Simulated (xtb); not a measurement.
**B5SiH11 (nido-B5H9 (SiH3 for H, site b on B)) at GFN2-xTB**

Aim: a geometry optimisation of B5SiH11 (nido-B5H9 (SiH3 for H, site b on B)). 

Program for the calculation: xtb 6.7.1.

7 further runs of the same task are left out: 5 that didn't finish, 2 set aside as unsound or not needed.

**1. The structure to begin with**

The species is B5SiH11 (17 atoms), meant as a singlet with charge 0. The coordinates come from a GFN2-xTB relaxation. The run starts from this shape.

Bond lengths: B1–B3 1.706 Å, B2–B3 1.704 Å, B3–B4 1.703 Å, B3–B5 1.707 Å, B3–Si8 1.945 Å, B1–H6 1.173 Å, B2–H7 1.173 Å, Si8–H9 1.482 Å, Si8–H10 1.481 Å, Si8–H11 1.482 Å, B4–H12 1.174 Å, B5–H13 1.173 Å, B2–H14 1.342 Å, B5–H15 1.340 Å, B5–H16 1.340 Å, B1–H17 1.340 Å. Some angles: B1–B3–B2 64.7°, B1–B3–B4 64.7°, B1–B3–B5 98.4°, B1–B3–Si8 130.9°, B2–B3–B4 98.5°, B2–B3–B5 64.7°, B2–B3–Si8 130.4°, B4–B3–B5 64.8°, B4–B3–Si8 131.1°, B5–B3–Si8 130.7°.

**2. A geometry optimisation at GFN2-xTB**

Contents of mol.xyz:

```xyz
17

B     -1.004980     1.060160    -0.298120
B      0.511470     1.199810     0.708780
B     -0.102910    -0.302640     0.189690
B     -0.117970    -0.003120    -1.486360
B      1.401790     0.141430    -0.483730
H     -2.135640     1.310720    -0.108770
H      0.741590     1.577240     1.795520
Si    -0.620510    -1.873890     1.213190
H      0.422790    -2.404840     2.122310
H     -1.000620    -3.058720     0.409170
H     -1.785650    -1.688230     2.109540
H     -0.452310    -0.699140    -2.370800
H      2.423770    -0.434800    -0.460830
H     -0.249820     2.107980     0.078470
H      1.593140     1.400300    -0.065830
H      1.111240     0.480330    -1.747430
H     -0.735380     1.187420    -1.604810
```

Started as:

```sh
$ xtb mol.xyz --gfn 2 --opt vtight > mol.out
```

Standard output:

```text
* xtb version 6.7.1
[...]
          :  # basis functions                  41          :
[...]
          :  # electrons                        30          :
[...]
          :  Hamiltonian                  GFN2-xTB          :
[...]
          :  net charge                          0          :
          :  unpaired electrons                  0          :
[...]
   *** convergence criteria satisfied after 14 iterations ***
[...]
   *** GEOMETRY OPTIMIZATION CONVERGED AFTER 9 ITERATIONS ***
[...]
   *** convergence criteria satisfied after 3 iterations ***
[...]
         ::                     SUMMARY                     ::
         :::::::::::::::::::::::::::::::::::::::::::::::::::::
         :: total energy             -13.416678686356 Eh    ::
         :: gradient norm              0.000054014303 Eh/a0 ::
         :: HOMO-LUMO gap              4.929141534325 eV    ::
         ::.................................................::
         :: SCC energy               -13.549579146302 Eh    ::
         :: -> isotropic ES            0.090370438110 Eh    ::
         :: -> anisotropic ES          0.007650761601 Eh    ::
         :: -> anisotropic XC          0.006880215986 Eh    ::
         :: -> dispersion             -0.012276944949 Eh    ::
         :: repulsion energy           0.132900459946 Eh    ::
         :: add. restraining           0.000000000000 Eh    ::
         :: total charge              -0.000000000000 e     ::
         :::::::::::::::::::::::::::::::::::::::::::::::::::::
[...]
        15        2.0000           -0.3342457              -9.0953 (HOMO)
        16                         -0.1531031              -4.1661 (LUMO)
[...]
     #   Z          covCN         q      C6AA      α(0)
     1   5 B        5.125     0.117    20.680     7.327
     2   5 B        5.122     0.117    20.683     7.328
     3   5 B        4.724    -0.046    23.625     7.832
     4   5 B        5.124     0.118    20.675     7.326
     5   5 B        5.124     0.117    20.682     7.328
     6   1 H        0.938    -0.102     5.615     3.705
     7   1 H        0.938    -0.102     5.620     3.706
     8  14 Si       3.680     0.402    99.744    19.135
     9   1 H        0.913    -0.158     8.106     4.453
    10   1 H        0.913    -0.158     8.108     4.454
    11   1 H        0.913    -0.158     8.107     4.454
    12   1 H        0.938    -0.102     5.612     3.704
    13   1 H        0.938    -0.102     5.617     3.705
    14   1 H        1.511     0.014     2.813     2.618
[...]
     #   Z sym  total        # sym  WBO       # sym  WBO       # sym  WBO
 ---------------------------------------------------------------------------
     1   5 B    3.589 --     6 H    0.965     3 B    0.679    14 H    0.483
                            17 H    0.482     4 B    0.444     2 B    0.442
     2   5 B    3.588 --     7 H    0.965     3 B    0.681    15 H    0.482
                            14 H    0.482     1 B    0.442     5 B    0.442
     3   5 B    3.723 --     8 Si   0.879     2 B    0.681     5 B    0.680
                             1 B    0.679     4 B    0.679
     4   5 B    3.589 --    12 H    0.965     3 B    0.679    17 H    0.482
                            16 H    0.482     1 B    0.444     5 B    0.443
     5   5 B    3.589 --    13 H    0.965     3 B    0.680    16 H    0.482
                            15 H    0.482     4 B    0.443     2 B    0.442
     6   1 H    0.990 --     1 B    0.965
     7   1 H    0.990 --     2 B    0.965
     8  14 Si   3.542 --     9 H    0.889    11 H    0.889    10 H    0.889
[...]
molecular dipole:
                 x           y           z       tot (Debye)
 q only:        0.353       1.066      -0.692
   full:        0.732       2.211      -1.432       6.951
molecular quadrupole (traceless):
[...]
          | TOTAL ENERGY              -13.416678686356 Eh   |
          | GRADIENT NORM               0.000054014303 Eh/α |
          | HOMO-LUMO GAP               4.929141534325 eV   |
           -------------------------------------------------
[...]
```

Standard error:

```text
normal termination of xtb
```

It also wrote xtbopt.xyz:

```text
17
 energy: -13.416678686356 gnorm: 0.000054014303 xtb: 6.7.1
B           -1.00390622925304        1.05994674786174       -0.29512851191650
B            0.51482133370470        1.20351510952336        0.70918053628627
B           -0.09976050483075       -0.30067627418170        0.19409540540715
B           -0.11703559623533       -0.00284328074166       -1.48475808786636
B            1.40194577210571        0.14056865404811       -0.48234225560004
H           -2.13494665201284        1.30967462483201       -0.10663602891316
H            0.74474808239894        1.58453707233737        1.79506327992809
Si          -0.62150100213234       -1.87451380539263        1.21150005018119
H            0.41770679443137       -2.41169967220162        2.12103758267868
H           -1.00159484759660       -3.05507037868928        0.40059958137103
H           -1.78853758418556       -1.69076957959001        2.10595025591783
H           -0.45369767920514       -0.70574602973970       -2.36203240728109
H            2.42616017926930       -0.43190981118450       -0.46201362593895
H           -0.25106414712362        2.10823957351421        0.07614474306016
H            1.59265688407953        1.40371451659353       -0.06703994230580
H            1.10913348238427        0.47922230660917       -1.74843257806884
H           -0.73512828579859        1.18382022640161       -1.60519799693965
```

Wall time 0.15 s (1 thread of Intel Xeon at 2.70GHz, shared host).

Steps, from the record of the run:

```
step  energy from the first frame kept (eV)
   0                                 0.0000
   1                                 0.0000
   2                                -0.0001
   3                                -0.0001
   4                                -0.0001
   5                                -0.0001
   6                                -0.0001
   7                                -0.0001
   8                                -0.0001
```

After the run. Bond lengths: B1–B3 1.705 Å, B2–B3 1.705 Å, B3–B4 1.705 Å, B3–B5 1.705 Å, B3–Si8 1.945 Å, B1–H6 1.174 Å, B2–H7 1.174 Å, Si8–H9 1.482 Å, Si8–H10 1.482 Å, Si8–H11 1.482 Å, B4–H12 1.173 Å, B5–H13 1.174 Å, B1–H14 1.343 Å, B2–H15 1.343 Å, B5–H16 1.343 Å, B1–H17 1.343 Å. Some angles: B1–B3–B2 64.8°, B1–B3–B4 64.7°, B1–B3–B5 98.4°, B1–B3–Si8 130.8°, B2–B3–B4 98.5°, B2–B3–B5 64.8°, B2–B3–Si8 130.7°, B4–B3–B5 64.7°, B4–B3–Si8 130.8°, B5–B3–Si8 130.8°.

**3. Summary of results**

Level: GFN2-xTB.

| quantity | value |
| --- | --- |
| total energy at the end | -13.41668 Eh |
| dipole moment | 6.95 D |
| HOMO energy | -9.10 eV |
| LUMO energy | -4.17 eV |
| HOMO–LUMO gap | 4.93 eV |
| dispersion energy | -32.23 kJ/mol |
| mean polarisability (D4 model) | 94.9 bohr³ |

At the final geometry: Bond lengths: B1–B3 1.705 Å, B2–B3 1.705 Å, B3–B4 1.705 Å, B3–B5 1.705 Å, B3–Si8 1.945 Å, B1–H6 1.174 Å, B2–H7 1.174 Å, Si8–H9 1.482 Å, Si8–H10 1.482 Å, Si8–H11 1.482 Å, B4–H12 1.173 Å, B5–H13 1.174 Å, B1–H14 1.343 Å, B2–H15 1.343 Å, B5–H16 1.343 Å, B1–H17 1.343 Å. Some angles: B1–B3–B2 64.8°, B1–B3–B4 64.7°, B1–B3–B5 98.4°, B1–B3–Si8 130.8°, B2–B3–B4 98.5°, B2–B3–B5 64.8°, B2–B3–Si8 130.7°, B4–B3–B5 64.7°, B4–B3–Si8 130.8°, B5–B3–Si8 130.8°. The optimisation took 9 steps and changed the energy by -0.000 eV. Mulliken charges run from -0.16 on H10 to +0.40 on Si8.
